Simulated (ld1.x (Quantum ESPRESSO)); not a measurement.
# Pseudopotential generation for V: TM, PBEsol

Aim: build the potential from the settings below, then test how well it stands in for the atom: other configurations, scattering, ghost states and the plane-wave cutoff that it needs.

Method: ld1.x (Quantum ESPRESSO) 7.5, PBEsol, scalar-relativistic.

## Step 1: The design

Typed settings, in words:

```
element                 : vanadium (V, Z = 23)
type                    : norm-conserving Troullier–Martins (Kleinman–Bylander form)
frozen core             : [Ne] 3s2
valence charge          : 11
reference configuration : 3p6 3d3 4s2 4p0
partial waves           : 4s (bound): rc 2.90 bohr; 3p (bound): rc 1.05 bohr; 3d (bound): rc 1.55 bohr
local potential         : all-electron potential smoothed inside 1.00 bohr (lloc = -1)
core correction         : not asked for
```

An earlier all-electron run gives the scale for the radii.

All-electron outer shells of the reference configuration (PBEsol, scalar-relativistic, ld1.x):

```csv
shell,level (eV),outermost node (bohr),outermost maximum (bohr)
2p,-502.79,–,0.21
3s,-70.03,0.38,0.82
3p,-43.95,0.35,0.84
3d,-5.18,–,0.90
4s,-4.72,1.17,2.76
4p,-1.43,1.30,3.63
```

## Step 2: Generation

Input file V.in:

```
 &input
   title='V', zed=23., rel=1, dft='PBESOL', iswitch=3,
   config='[Ar] 3d3 4s2 4p0',
   nld=3, rlderiv=3.15, eminld=-5.0, emaxld=5.0, deld=0.02
 /
 &inputp
   pseudotype=2, tm=.true., lloc=-1, rcloc=1.00,
   nlcc=.false.,
   file_pseudopw='V.UPF', file_wfcaegen='ae.wfc', file_wfcncgen='nc.wfc', file_beta='beta', file_chi='chi'
 /
3
4S  1  0   2.00   0.00  2.90  2.90  0.0
3P  2  1   6.00   0.00  1.05  1.05  0.0
3D  3  2   3.00   0.00  1.55  1.55  0.0
 &test
   configts(1)='3p6 3d3 4s2 4p0'
 /
```

Started as:

```
ld1.x < V.in > V.out
```

What the program wrote to V.out (without the banner and most projector matrices):

```text
     Program LD1 v.7.5
     --------------------------- All-electron run ----------------------------

     V
     scalar relativistic calculation

     atomic number is 23.00
     dft =PBESOL   lsd =0 sic =0 latt =0  beta=0.20 tr2=1.0E-14
     Exchange-correlation= PBESOL
                           (   1   4  10   8   0   0   0)
     mesh =1181 r(mesh) = 100.93793 a.u. xmin = -7.00 dx = 0.01250
     1 Ry =  13.60569312 eV, c = 137.03599908

     n l     nl                  e(Ry)          e(Ha)          e(eV)
     1 0     1S 1( 2.00)      -393.8337      -196.9169     -5358.3810
     2 0     2S 1( 2.00)       -44.2380       -22.1190      -601.8891
     2 1     2P 1( 6.00)       -36.9544       -18.4772      -502.7899
     3 0     3S 1( 2.00)        -5.1474        -2.5737       -70.0346
     3 1     3P 1( 6.00)        -3.2300        -1.6150       -43.9468
     3 2     3D 1( 3.00)        -0.3810        -0.1905        -5.1837
     4 0     4S 1( 2.00)        -0.3466        -0.1733        -4.7157
     4 1     4P 1( 0.00)        -0.1048        -0.0524        -1.4254

     final scf error:  4.9E-15 reached in  28 iterations

     Etot =   -1895.971570 Ry,    -947.985785 Ha,  -25796.007356 eV

     Ekin =    1913.287696 Ry,     956.643848 Ha,   26031.605244 eV
     Encl =   -4514.877961 Ry,   -2257.438980 Ha,  -61428.044020 eV
     Eh   =     793.754128 Ry,     396.877064 Ha,   10799.575083 eV
     Exc  =     -88.135434 Ry,     -44.067717 Ha,   -1199.143662 eV

     normalization and overlap integrals

     s(1S/1S) =  1.000000  <r> =   0.0665  <r2> =    0.0059  r(max) =   0.0435
     s(2S/2S) =  1.000000  <r> =   0.3085  <r2> =    0.1125  r(max) =   0.2565
     s(2P/2P) =  1.000000  <r> =   0.2743  <r2> =    0.0927  r(max) =   0.2074
     s(3S/3S) =  1.000000  <r> =   0.9493  <r2> =    1.0402  r(max) =   0.8204
     s(3P/3P) =  1.000000  <r> =   1.0173  <r2> =    1.2210  r(max) =   0.8411
     s(3D/3D) =  1.000000  <r> =   1.4493  <r2> =    2.8542  r(max) =   0.8954
     s(4S/4S) =  1.000000  <r> =   3.3373  <r2> =   12.8724  r(max) =   2.7580
     s(4P/4P) =  1.000000  <r> =   4.6680  <r2> =   25.8837  r(max) =   3.6310

     ------------------------ End of All-electron run ------------------------

     --------------------- Generating NC pseudopotential ---------------------

      Generating local potential from pseudized AE potential:
      Matching radius rcloc =   1.0000

      Local pseudo, rcloc= 0.990 Estimated cut-off energy=    25.02 Ry

      Wfc   4S  rcut= 2.899  Using Troullier-Martins method

      Wfc   3P  rcut= 1.040  Using Troullier-Martins method

      Wfc   3D  rcut= 1.552  Using Troullier-Martins method

     ------------------- End of pseudopotential generation -------------------

     [... the all-electron block is printed once more ...]


     Computing logarithmic derivative in   3.14488
     Message from routine run_pseudo:
     Warning: convergence not achieved
     Computing logarithmic derivative in   3.14488
     Computing the partial wave expansion
     R is outside the sphere for l=    0 j= 0.00
     R is outside the sphere for l=    1 j= 0.00
     R is outside the sphere for l=    2 j= 0.00

     ---------------------- Testing the pseudopotential ----------------------

     V
     scalar relativistic calculation

     atomic number is 23.00   valence charge is 11.00
     dft =PBESOL   lsd =0 sic =0 latt =0  beta=0.20 tr2=1.0E-14
     mesh =1181 r(mesh) = 100.93793 xmin = -7.00 dx = 0.01250

     n l     nl             e AE (Ry)        e PS (Ry)    De AE-PS (Ry)
     2 1     3P   1( 6.00)       -3.23003       -3.23009        0.00006
     3 2     3D   1( 3.00)       -0.38100       -0.38100        0.00000
     1 0     4S   1( 2.00)       -0.34660       -0.34660        0.00000
     3 1     4P   1( 0.00)       -0.10476       -0.10530        0.00054

     eps = 2.0E-12  iter =201

     Etot =   -1895.971570 Ry,    -947.985785 Ha,  -25796.007356 eV
     Etotps =   -95.028407 Ry,     -47.514204 Ha,   -1292.927344 eV

     Ekin =      56.151247 Ry,      28.075624 Ha,     763.976641 eV
     Encl =    -223.384175 Ry,    -111.692087 Ha,   -3039.296530 eV
     Ehrt =      77.590003 Ry,      38.795002 Ha,    1055.665772 eV
     Ecxc =     -12.352731 Ry,      -6.176365 Ha,    -168.067465 eV
     Epseu=       6.967248 Ry,       3.483624 Ha,      94.794239 eV

     ---------------------- End of pseudopotential test ----------------------
```

Run time: 2.1 s. Hardware: 1 thread, shared host. (Generation and the later configuration tests together.)

All-electron and pseudo partial waves u(r) = r·R(r), from the program's wave files:

```
r (bohr)    3p AE   3p PS
   0.145  -0.5421  0.0754
   0.290  -0.2427  0.2825
   0.435   0.3579  0.5660
   0.580   0.8036  0.8415
   0.725   1.0220  1.0211
   0.870   1.0660  1.0655
   1.015   1.0061  1.0061
   1.160   0.8955  0.8955
   1.305   0.7681  0.7681
   1.450   0.6427  0.6427
   1.595   0.5285  0.5285
   1.740   0.4293  0.4293
   1.885   0.3455  0.3455
   2.030   0.2763  0.2763
   2.175   0.2198  0.2198
   2.320   0.1742  0.1742
   2.465   0.1376  0.1376
   2.610   0.1085  0.1085
   2.755   0.0853  0.0853
   2.900   0.0670  0.0670
   3.045   0.0525  0.0525
   3.190   0.0411  0.0411
   3.335   0.0321  0.0321
   3.480   0.0251  0.0251
   3.625   0.0196  0.0196
   3.770   0.0152  0.0152
```

## Step 3: Configuration tests

Input file V.test.in:

```
 &input
   title='V', zed=23., rel=1, dft='PBESOL', iswitch=2,
   config='[Ar] 3d3 4s2 4p0'
 /
 &test
   file_pseudo='V.UPF', nconf=8,
   configts(1)='3p6 3d3 4s2 4p0',
   configts(2)='3p6 3d3 4s1 4p0',
   configts(3)='3p6 3d3 4s0 4p0',
   configts(4)='3p6 3d2 4s0 4p0',
   configts(5)='3p6 3d2 4s2 4p1',
   configts(6)='3p6 3d2 4s2 4p0',
   configts(7)='3p6 3d3 4s1 4p1',
   configts(8)='3p5 3d3 4s2 4p0'
 /
```

Started as:

```
ld1.x < V.test.in > V.test.out
```

V.test.out, the pseudopotential blocks, each with the warnings that came before it:

```text
     Warning: convergence not achieved
     ---------------------- Testing the pseudopotential ----------------------

     V
     scalar relativistic calculation

     atomic number is 23.00   valence charge is 11.00
     dft =PBESOL   lsd =0 sic =0 latt =0  beta=0.20 tr2=1.0E-14
     mesh =1181 r(mesh) = 100.93793 xmin = -7.00 dx = 0.01250

     n l     nl             e AE (Ry)        e PS (Ry)    De AE-PS (Ry)
     2 1     3P   1( 6.00)       -3.23003       -3.23009        0.00006
     3 2     3D   1( 3.00)       -0.38100       -0.38100        0.00000
     1 0     4S   1( 2.00)       -0.34660       -0.34660        0.00000
     3 1     4P   1( 0.00)       -0.10476       -0.10530        0.00054

     eps = 1.5E-12  iter =201

     Etot =   -1895.971570 Ry,    -947.985785 Ha,  -25796.007356 eV
     Etotps =   -95.028407 Ry,     -47.514204 Ha,   -1292.927344 eV

     Ekin =      56.151247 Ry,      28.075624 Ha,     763.976640 eV
     Encl =    -223.384175 Ry,    -111.692087 Ha,   -3039.296530 eV
     Ehrt =      77.590003 Ry,      38.795002 Ha,    1055.665772 eV
     Ecxc =     -12.352731 Ry,      -6.176365 Ha,    -168.067465 eV
     Epseu=       6.967248 Ry,       3.483624 Ha,      94.794239 eV

     ---------------------- End of pseudopotential test ----------------------

     Warning: convergence not achieved
     ---------------------- Testing the pseudopotential ----------------------

     V
     [...]
     n l     nl             e AE (Ry)        e PS (Ry)    De AE-PS (Ry)
     2 1     3P   1( 6.00)       -3.78986       -3.78408       -0.00577  !
     3 2     3D   1( 3.00)       -0.93007       -0.92649       -0.00358
     1 0     4S   1( 1.00)       -0.80127       -0.80183        0.00056
     3 1     4P   1( 0.00)       -0.50029       -0.50093        0.00064

     eps = 4.4E-12  iter =201

     Etot =   -1895.401986 Ry,    -947.700993 Ha,  -25788.257764 eV
     Etotps =   -94.458575 Ry,     -47.229288 Ha,   -1285.174391 eV
     dEtot_ae =       0.569584 Ry
     dEtot_ps =       0.569832 Ry,   Delta E=      -0.000247 Ry

     [...]
     ---------------------- End of pseudopotential test ----------------------

     ---------------------- Testing the pseudopotential ----------------------

     V
     [...]
     n l     nl             e AE (Ry)        e PS (Ry)    De AE-PS (Ry)
     2 1     3P   1( 6.00)       -4.44263       -4.43056       -0.01207  !
     3 2     3D   1( 3.00)       -1.56314       -1.55587       -0.00727  !
     1 0     4S   1( 0.00)       -1.29150       -1.29430        0.00280
     3 1     4P   1( 0.00)       -0.93631       -0.93695        0.00064

     eps = 4.8E-15  iter =  7

     Etot =   -1894.358087 Ry,    -947.179044 Ha,  -25774.054802 eV
     Etotps =   -93.413154 Ry,     -46.706577 Ha,   -1270.950710 eV
     dEtot_ae =       1.613483 Ry
     dEtot_ps =       1.615253 Ry,   Delta E=      -0.001770 Ry

     [...]
     ---------------------- End of pseudopotential test ----------------------

     Warning: n=1, l=0 expected 0 nodes, found 1
     ---------------------- Testing the pseudopotential ----------------------

     V
     [...]
     n l     nl             e AE (Ry)        e PS (Ry)    De AE-PS (Ry)
     2 1     3P   1( 6.00)       -5.67140       -5.66093       -0.01047  !
     3 2     3D   1( 2.00)       -2.71285       -2.70007       -0.01277  !
     1 0     4S   1( 0.00)       -2.01921       -2.01921        0.00000
     3 1     4P   1( 0.00)       -1.58483       -1.58553        0.00070

     eps = 2.0E-16  iter =  9

     Etot =   -1892.237664 Ry,    -946.118832 Ha,  -25745.204971 eV
     Etotps =   -91.302498 Ry,     -45.651249 Ha,   -1242.233763 eV
     dEtot_ae =       3.733906 Ry
     dEtot_ps =       3.725909 Ry,   Delta E=       0.007997 Ry

     [...]
     ---------------------- End of pseudopotential test ----------------------

     Warning: convergence not achieved
     ---------------------- Testing the pseudopotential ----------------------

     V
     [...]
     n l     nl             e AE (Ry)        e PS (Ry)    De AE-PS (Ry)
     2 1     3P   1( 6.00)       -3.69890       -3.69859       -0.00031
     3 2     3D   1( 2.00)       -0.78132       -0.77619       -0.00513  !
     1 0     4S   1( 2.00)       -0.48245       -0.47777       -0.00468
     3 1     4P   1( 1.00)       -0.19014       -0.19087        0.00073

     eps = 1.3E-11  iter =201

     Etot =   -1895.545078 Ry,    -947.772539 Ha,  -25790.204636 eV
     Etotps =   -94.604389 Ry,     -47.302194 Ha,   -1287.158282 eV
     dEtot_ae =       0.426492 Ry
     dEtot_ps =       0.424018 Ry,   Delta E=       0.002474 Ry

     [...]
     ---------------------- End of pseudopotential test ----------------------

     ---------------------- Testing the pseudopotential ----------------------

     V
     [...]
     n l     nl             e AE (Ry)        e PS (Ry)    De AE-PS (Ry)
     2 1     3P   1( 6.00)       -4.20250       -4.20113       -0.00137
     3 2     3D   1( 2.00)       -1.28108       -1.27448       -0.00660  !
     1 0     4S   1( 2.00)       -0.92104       -0.91517       -0.00587  !
     3 1     4P   1( 0.00)       -0.58508       -0.58539        0.00031

     eps = 6.1E-15  iter = 42

     Etot =   -1895.163386 Ry,    -947.581693 Ha,  -25785.011448 eV
     Etotps =   -94.222023 Ry,     -47.111011 Ha,   -1281.955926 eV
     dEtot_ae =       0.808184 Ry
     dEtot_ps =       0.806384 Ry,   Delta E=       0.001800 Ry

     [...]
     ---------------------- End of pseudopotential test ----------------------

     Warning: convergence not achieved
     ---------------------- Testing the pseudopotential ----------------------

     V
     [...]
     n l     nl             e AE (Ry)        e PS (Ry)    De AE-PS (Ry)
     2 1     3P   1( 6.00)       -3.33436       -3.32796       -0.00639  !
     3 2     3D   1( 3.00)       -0.47849       -0.47453       -0.00396
     1 0     4S   1( 1.00)       -0.40720       -0.40748        0.00028
     3 1     4P   1( 1.00)       -0.15415       -0.15441        0.00026

     eps = 1.9E-10  iter =201

     Etot =   -1895.724039 Ry,    -947.862019 Ha,  -25792.639520 eV
     Etotps =   -94.781142 Ry,     -47.390571 Ha,   -1289.563134 eV
     dEtot_ae =       0.247531 Ry
     dEtot_ps =       0.247265 Ry,   Delta E=       0.000266 Ry

     [...]
     ---------------------- End of pseudopotential test ----------------------

     ---------------------- Testing the pseudopotential ----------------------

     V
     [...]
     n l     nl             e AE (Ry)        e PS (Ry)    De AE-PS (Ry)
     2 1     3P   1( 5.00)       -4.28842       -4.29216        0.00374
     3 2     3D   1( 3.00)       -1.34928       -1.34827       -0.00101
     1 0     4S   1( 2.00)       -0.93279       -0.92471       -0.00808  !
     3 1     4P   1( 0.00)       -0.59097       -0.59154        0.00057

     eps = 9.6E-16  iter = 26

     Etot =   -1892.233853 Ry,    -946.116926 Ha,  -25745.153119 eV
     Etotps =   -91.286514 Ry,     -45.643257 Ha,   -1242.016290 eV
     dEtot_ae =       3.737717 Ry
     dEtot_ps =       3.741893 Ry,   Delta E=      -0.004176 Ry

     [...]
     ---------------------- End of pseudopotential test ----------------------
```

Excitation and ionisation energies from 3p6 3d3 4s2 4p0, with the error of the potential. A star marks tests that logged a warning.

```tsv
valence configuration	charge	ΔE all-electron (eV)	error AE − PS (meV)
3p6 3d3 4s1 4p0 *	+1	7.750	-3.4
3p6 3d3 4s0 4p0	+2	21.953	-24
3p6 3d2 4s0 4p0 *	+3	50.802	+109
3p6 3d2 4s2 4p1 *	0	5.803	+34
3p6 3d2 4s2 4p0	+1	10.996	+24
3p6 3d3 4s1 4p1 *	0	3.368	+3.6
3p5 3d3 4s2 4p0	+1	50.854	-57
```

## Step 4: Does it scatter like the atom?

Taken from the files of the generation run. The phase is arctan(r·u′/u) with u = r·R, unwrapped, with energies in Ry. A pole is an energy at which the radial function vanishes at the test radius. The pseudo phase is shifted by a multiple of π to meet the all-electron one at the reference energy. Levels narrower than the energy grid can be missing from the poles. n/a: a narrow level or a reset projector energy made the automatic matching unsafe. The last column is the largest difference on the grid between −1 and +1 Ry.

```tsv
channel	radius (bohr)	reference (Ry)	poles AE	poles PS	window around the reference with phases within 0.05 rad (Ry)	largest difference near zero (rad)
s	3.15	-0.35	0.84	0.74, 3.04	below 1.2	0.030
p	3.15	-3.23	1.57	1.56	n/a	n/a
d	3.15	-0.38	-0.28, 2.87	-0.28, 2.92	below 4.5	0.022
```

Phases (rad) along the scan:

```
E (Ry)    s AE    s PS    p AE    p PS
 -5.00   1.421   1.418   1.421   1.421
 -4.48   1.409   1.407   1.412   1.412
 -3.96   1.395   1.395   1.399   1.399
 -3.44   1.379   1.378   1.376   1.376
 -2.92   1.357   1.356  -1.762  -1.762
 -2.40   1.326   1.325  -1.791  -1.791
 -1.88   1.276   1.274  -1.827  -1.827
 -1.36   1.180   1.177  -1.885  -1.885
 -0.84   0.900   0.896  -1.998  -1.999
 -0.32  -0.512  -0.512  -2.332  -2.334
  0.20  -1.355  -1.363  -3.708  -3.718
  0.72  -1.546  -1.564  -4.455  -4.459
  1.24  -1.643  -1.694  -4.646  -4.649
  1.76  -1.727  -1.965  -4.742  -4.745
  2.28  -1.843  -4.281  -4.817  -4.821
  2.80  -2.117  -4.656  -4.905  -4.912
  3.32  -3.283  -4.762  -5.066  -5.085
  3.84  -4.271  -4.849  -5.635  -5.746
  4.36  -4.500  -4.980  -7.162  -7.238
  4.88  -4.593  -5.368  -7.577  -7.598
```

## Step 5: Plane-wave convergence, by spherical Bessel functions

This step uses the generator's waves and projectors in a separate script. Basis: spherical Bessel functions vanishing at 20 bohr, q² up to the cutoff; potential fixed at the reference.

All-electron valence levels (Ry): 4s -0.3466, 3p -3.2300, 4p -0.1048, 3d -0.3810. The lowest levels of each channel (Ry) by cutoff; the last column sums, over occupied levels, occupation times the distance from the level at 400 Ry. A positive value at high cutoff is not a bound level.

```
cutoff (Ry)      s #1     s #2     p #1     p #2     d #1    f #1  Σ f·Δε (mRy)
          8   -3.3944  -0.3439  -1.6869  -0.0384   0.0451  0.1074       10542.8
         21   -9.7820  -0.3466  -3.0006  -0.0924   0.0303  0.1074        2611.3
         40  -11.8368  -0.3466  -3.2211  -0.1049  -0.1473  0.1074         755.0
         70  -12.3335  -0.3466  -3.2258  -0.1052  -0.3695  0.1074          60.3
         90  -12.3693  -0.3466  -3.2289  -0.1053  -0.3805  0.1074           8.6
        110  -12.3762  -0.3466  -3.2299  -0.1053  -0.3809  0.1074           1.7
        160  -12.3781  -0.3466  -3.2300  -0.1053  -0.3810  0.1074           0.7
        200  -12.3781  -0.3466  -3.2301  -0.1053  -0.3810  0.1074           0.2
        400  -12.3781  -0.3466  -3.2301  -0.1053  -0.3810  0.1074           0.0
```

The sum stays within 10 mRy from 90 Ry and within 1 mRy from 160 Ry. The sum leaves out empty levels, which can need more. Ghost test: ghost state, bound below the all-electron valence or empty levels of the same l: s at -168.4 eV.

## Step 6: What came out

| quantity | value |
| --- | --- |
| cutoffs for 10 and 1 mRy, occupied levels | 90 Ry and 160 Ry |
| bound ghosts | s at -168.41 eV |
| largest test error (AE − PS) | +109 meV, for 3p6 3d2 4s0 4p0 (one of 5 tests with a warning) |
| largest phase difference near zero energy, channels read | 0.030 rad |

**Reading.** It has a bound ghost (s), a state that the atom doesn't have, and that rules the file out. By total energies transferability is fair for so large an energy: the largest error is 109 meV on 50.8 eV, for 3p6 3d2 4s0 4p0. That test lies far up in energy; among those under 40 eV, nearer to bonding, the largest error is 34 meV. The potential is hard: the looser tolerance needs 90 Ry. Near zero energy the largest phase difference among the channels read is 0.03 rad, in the s channel. These are tests on the free atom; a crystal test is still owed.
